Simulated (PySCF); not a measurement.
# CH5AlO2 (SMILES C[Al](O)O): levels of theory compared

Wanted: a comparison of 5 runs (HF/def2-SVP, B3LYP/6-31G*, PBE0/def2-SVP, r2SCAN/6-31G**, TPSS/cc-pVTZ) of CH5AlO2. 

The calculation is run with PySCF 2.14.0.

## (1) Starting point

The species is CH5AlO2 (9 atoms), meant as a singlet with charge 0. As SMILES, `C[Al](O)O`. Geometry: relaxed at PBE0-D4/def2-TZVP. This is one conformer, not always the lowest.

Bond lengths: C1–Al2 1.933 Å, Al2–O3 1.698 Å, Al2–O4 1.698 Å, C1–H5 1.093 Å, C1–H6 1.092 Å, C1–H7 1.094 Å, O3–H8 0.954 Å, O4–H9 0.955 Å. Some angles: C1–Al2–O3 118.6°, C1–Al2–O4 119.1°, O3–Al2–O4 122.3°, Al2–C1–H5 111.1°, Al2–C1–H6 111.7°, Al2–C1–H7 110.8°, Al2–O3–H8 125.6°, Al2–O4–H9 125.4°, H5–C1–H6 108.4°, H5–C1–H7 106.8°.

## (2) Energy and gradient at HF/def2-SVP (run 1)

job.py

```python
from pyscf import gto, scf

system = gto.M(
    atom='''
C   -0.025110   1.109820  -1.034090
Al  -0.001290  -0.302910   0.285630
O    0.957740  -1.672870  -0.006720
O   -0.933740  -0.131550   1.694140
H   -0.226970   0.712350  -2.032300
H   -0.780650   1.863510  -0.803740
H    0.945840   1.611200  -1.084700
H    1.048330  -2.422320   0.577320
H   -0.984140  -0.767250   2.404460
''',
    charge=0,
    spin=0,
    basis='def2-svp',
    max_memory=1860,
    verbose=4,
)

calc0 = scf.RHF(system)
calc0.conv_tol = 1e-10
calc0.kernel()
if not calc0.converged:
    calc0 = calc0.newton().run(calc0.mo_coeff, calc0.mo_occ)

energy = calc0.e_tot
print('E = %.10f Eh' % energy)
grad = calc0.nuc_grad_method().kernel()
dip = calc0.dip_moment()
pop, q = calc0.mulliken_pop()
```

Run with:

```bash
$ OMP_NUM_THREADS=1 python job.py
```

The program printed:

```text
PySCF version 2.14.0

[... 63 lines left out ...]
converged SCF energy = -432.319885424459
[... 12 lines left out ...]
Dipole moment(X, Y, Z, Debye):  0.06255, -1.57480,  1.46785
[... 56 lines left out ...]
pop of  3 O 3dxy          0.00066
pop of  3 O 3dyz          0.00316
pop of  3 O 3dz^2         0.00035
pop of  3 O 3dxz          0.00066
pop of  3 O 3dx2-y2       0.00159
pop of  4 H 1s            0.73624
pop of  4 H 2s            0.17963
pop of  4 H 2px           0.00451
pop of  4 H 2py           0.00744
pop of  4 H 2pz           0.01588
pop of  5 H 1s            0.73742
pop of  5 H 2s            0.17503
pop of  5 H 2px           0.01054
pop of  5 H 2py           0.01106
pop of  5 H 2pz           0.00575
pop of  6 H 1s            0.73571
pop of  6 H 2s            0.18191
pop of  6 H 2px           0.01460
pop of  6 H 2py           0.00799
pop of  6 H 2pz           0.00546
pop of  7 H 1s            0.67115
pop of  7 H 2s            0.05105
pop of  7 H 2px           0.01694
pop of  7 H 2py           0.03023
pop of  7 H 2pz           0.02541
pop of  8 H 1s            0.67140
pop of  8 H 2s            0.05079
pop of  8 H 2px           0.01683
pop of  8 H 2py           0.02691
pop of  8 H 2pz           0.02887
 ** Mulliken atomic charges  **
charge of    0C =     -0.47781
charge of    1Al =      1.16687
charge of    2O =     -0.63610
charge of    3O =     -0.63423
charge of    4H =      0.05631
charge of    5H =      0.06020
charge of    6H =      0.05434
charge of    7H =      0.20522
charge of    8H =      0.20521
```

Wall time 4.8 s (1 thread of Arm Neoverse V1, shared host); peak memory 0.17 GiB.

## (3) Energy and forces at B3LYP/6-31G(d) (Cartesian functions) (run 2)

job.py

```python
import pyscf.grad
from pyscf import gto, dft

mol = gto.M(
    atom='''
C       -0.025110       1.109820      -1.034090
Al      -0.001290      -0.302910       0.285630
O        0.957740      -1.672870      -0.006720
O       -0.933740      -0.131550       1.694140
H       -0.226970       0.712350      -2.032300
H       -0.780650       1.863510      -0.803740
H        0.945840       1.611200      -1.084700
H        1.048330      -2.422320       0.577320
H       -0.984140      -0.767250       2.404460
''',
    cart=True,
    verbose=4,
    basis='6-31g*',
    max_memory=1860,
    spin=0,
    charge=0,
)

ks = dft.RKS(mol)
ks.xc = 'b3lyp'
ks.grids.level = 5
ks.conv_tol = 1e-10
ks.kernel()
if not ks.converged:
    ks = ks.newton().run(ks.mo_coeff, ks.mo_occ)

e_final = ks.e_tot
print('Final energy', e_final)
grad = ks.Gradients().kernel()
ks.analyze()
```

Run with:

```bash
$ OMP_NUM_THREADS=1 python job.py
```

The program printed:

```text
PySCF version 2.14.0

[... 95 lines left out ...]
One-electron Energy =                 -914.876016141379750
[... 8 lines left out ...]
MO #4   energy= -10.1519961046096  occ= 2
[... 6 lines left out ...]
MO #11  energy= -0.671272592352468 occ= 2
[... 6 lines left out ...]
MO #18  energy= -0.305347100851892 occ= 2
[... 6 lines left out ...]
MO #25  energy= 0.147639672211737  occ= 0
[... 6 lines left out ...]
MO #32  energy= 0.348481113050156  occ= 0
[... 6 lines left out ...]
MO #39  energy= 0.725322711348384  occ= 0
[... 6 lines left out ...]
MO #46  energy= 0.949423455520944  occ= 0
[... 6 lines left out ...]
MO #53  energy= 1.269526092487     occ= 0
[... 6 lines left out ...]
MO #60  energy= 1.86732492064101   occ= 0
[... 6 lines left out ...]
MO #67  energy= 2.27848559795933   occ= 0
[... 6 lines left out ...]
MO #74  energy= 4.19458424088744   occ= 0
[... 47 lines left out ...]
pop of  2  O 3dxz         0.00134
pop of  2  O 3dyy         0.00067
pop of  2  O 3dyz         0.00352
pop of  2  O 3dzz         0.00084
pop of  3  O 1s           1.99995
pop of  3  O 2s           1.62475
pop of  3  O 3s           0.00326
pop of  3  O 2px          1.82546
pop of  3  O 2py          1.69418
pop of  3  O 2pz          1.56499
pop of  3  O 3px          0.00351
pop of  3  O 3py          0.00245
pop of  3  O 3pz          0.00304
pop of  3  O 3dxx         0.00133
pop of  3  O 3dxy         0.00127
pop of  3  O 3dxz         0.00139
pop of  3  O 3dyy         0.00091
pop of  3  O 3dyz         0.00342
pop of  3  O 3dzz         0.00068
pop of  4  H 1s           0.87394
pop of  4  H 2s           0.00637
pop of  5  H 1s           0.87321
pop of  5  H 2s           0.00642
pop of  6  H 1s           0.87444
pop of  6  H 2s           0.00633
pop of  7  H 1s           0.66492
pop of  7  H 2s           0.01231
pop of  8  H 1s           0.66495
pop of  8  H 2s           0.01231
 ** Mulliken atomic charges  **
charge of    0C =     -0.61096
charge of    1Al =      1.06803
charge of    2O =     -0.73127
charge of    3O =     -0.73060
charge of    4H =      0.11969
charge of    5H =      0.12037
charge of    6H =      0.11922
charge of    7H =      0.32277
charge of    8H =      0.32274
Dipole moment(X, Y, Z, Debye):  0.06154, -1.41701,  1.31901
```

Run time: 24 s. Hardware: 1 thread of Arm Neoverse V1, shared host; peak memory 0.73 GiB.

Runs 3 to 4 aren't shown in full; the table further down has their settings and results.

## (4) Energy and forces at TPSS/cc-pVTZ (run 5)

input.py

```python
# C[Al](O)O
import pyscf.grad
from pyscf import gto, dft

mol = gto.Mole()
mol.atom = '''
C     -0.025110     1.109820    -1.034090
Al    -0.001290    -0.302910     0.285630
O      0.957740    -1.672870    -0.006720
O     -0.933740    -0.131550     1.694140
H     -0.226970     0.712350    -2.032300
H     -0.780650     1.863510    -0.803740
H      0.945840     1.611200    -1.084700
H      1.048330    -2.422320     0.577320
H     -0.984140    -0.767250     2.404460
'''
mol.max_memory = 1860
mol.spin = 0
mol.verbose = 4
mol.basis = 'cc-pvtz'
mol.charge = 0
mol.build()

mf = dft.RKS(mol)
mf.xc = 'tpss'
mf.grids.level = 5
mf.conv_tol = 1e-10
mf.kernel()
if not mf.converged:
    mf = mf.newton().run(mf.mo_coeff, mf.mo_occ)

etot = mf.e_tot
print(f'total energy: {etot:.8f} hartree')
grad = mf.Gradients().kernel()
dip = mf.dip_moment()
pop, q = mf.mulliken_pop()
```

Run with:

```bash
$ OMP_NUM_THREADS=1 python input.py
```

The program printed:

```text
PySCF version 2.14.0

[... 82 lines left out ...]
converged SCF energy = -434.240937061744
total energy: -434.24093706 hartree
[... 12 lines left out ...]
Dipole moment(X, Y, Z, Debye):  0.03998, -1.19579,  1.12186
[... 165 lines left out ...]
pop of  6 H 3dxz          0.00060
pop of  6 H 3dx2-y2       0.00066
pop of  7 H 1s            0.26379
pop of  7 H 2s            0.39794
pop of  7 H 3s            0.05137
pop of  7 H 2px           0.00430
pop of  7 H 2py           0.00865
pop of  7 H 2pz           0.00658
pop of  7 H 3px           0.03306
pop of  7 H 3py           0.02087
pop of  7 H 3pz           0.01917
pop of  7 H 3dxy          0.00187
pop of  7 H 3dyz          0.00144
pop of  7 H 3dz^2         0.00208
pop of  7 H 3dxz          0.00116
pop of  7 H 3dx2-y2       0.00139
pop of  8 H 1s            0.26381
pop of  8 H 2s            0.39805
pop of  8 H 3s            0.05144
pop of  8 H 2px           0.00425
pop of  8 H 2py           0.00705
pop of  8 H 2pz           0.00823
pop of  8 H 3px           0.03264
pop of  8 H 3py           0.01759
pop of  8 H 3pz           0.02241
pop of  8 H 3dxy          0.00135
pop of  8 H 3dyz          0.00140
pop of  8 H 3dz^2         0.00253
pop of  8 H 3dxz          0.00166
pop of  8 H 3dx2-y2       0.00095
 ** Mulliken atomic charges  **
charge of    0C =     -0.33144
charge of    1Al =      0.42597
charge of    2O =     -0.34962
charge of    3O =     -0.34895
charge of    4H =      0.07617
charge of    5H =      0.08251
charge of    6H =      0.07238
charge of    7H =      0.18633
charge of    8H =      0.18664
```

Run time: 4.1 min. Hardware: 1 thread of Arm Neoverse V1, shared host; peak memory 3 GiB.

## (5) Overview of the runs

| run | level | Cartesian functions | integration grid | energy (Eh) | dipole moment (D) | HOMO energy (eV) | LUMO energy (eV) | wall time |
| --- | --- | --- | --- | --- | --- | --- | --- | --- |
| 1 | HF/def2-SVP | no | – | -432.319885 | 2.15 | -11.72 | 2.91 | 4.8 s |
| 2 | B3LYP/6-31G* (Cartesian functions) | yes | 5 | -434.102001 | 1.94 | -8.11 | -0.10 | 24 s |
| 3 | PBE0/def2-SVP | no | 5 | -433.559386 | 1.96 | -8.47 | 0.21 | 29 s |
| 4 | r2SCAN/6-31G** (spherical functions) | no | 5 | -433.965031 | 1.94 | -7.14 | -0.06 | 54 s |
| 5 | TPSS/cc-pVTZ | no | 5 | -434.240937 | 1.64 | -7.19 | -0.63 | 4.1 min |

## (6) Outcome

```
                       quantity          value
            run 5: total energy  -434.24094 Eh
           run 5: dipole moment         1.64 D
             run 5: HOMO energy       -7.19 eV
             run 5: LUMO energy       -0.63 eV
           run 5: HOMO–LUMO gap        6.56 eV
run 5: largest force on an atom     0.510 eV/Å
```

What this shows: The dipole moment (its size) runs from 1.64 D (TPSS/cc-pVTZ) to 2.15 D (HF/def2-SVP). The two ends differ in method and basis. The HOMO–LUMO gap runs from 6.56 eV (TPSS/cc-pVTZ) to 14.63 eV (HF/def2-SVP). Totals of different functionals can't be ranked against each other. All runs together took 5.9 min, the longest 4.1 min.
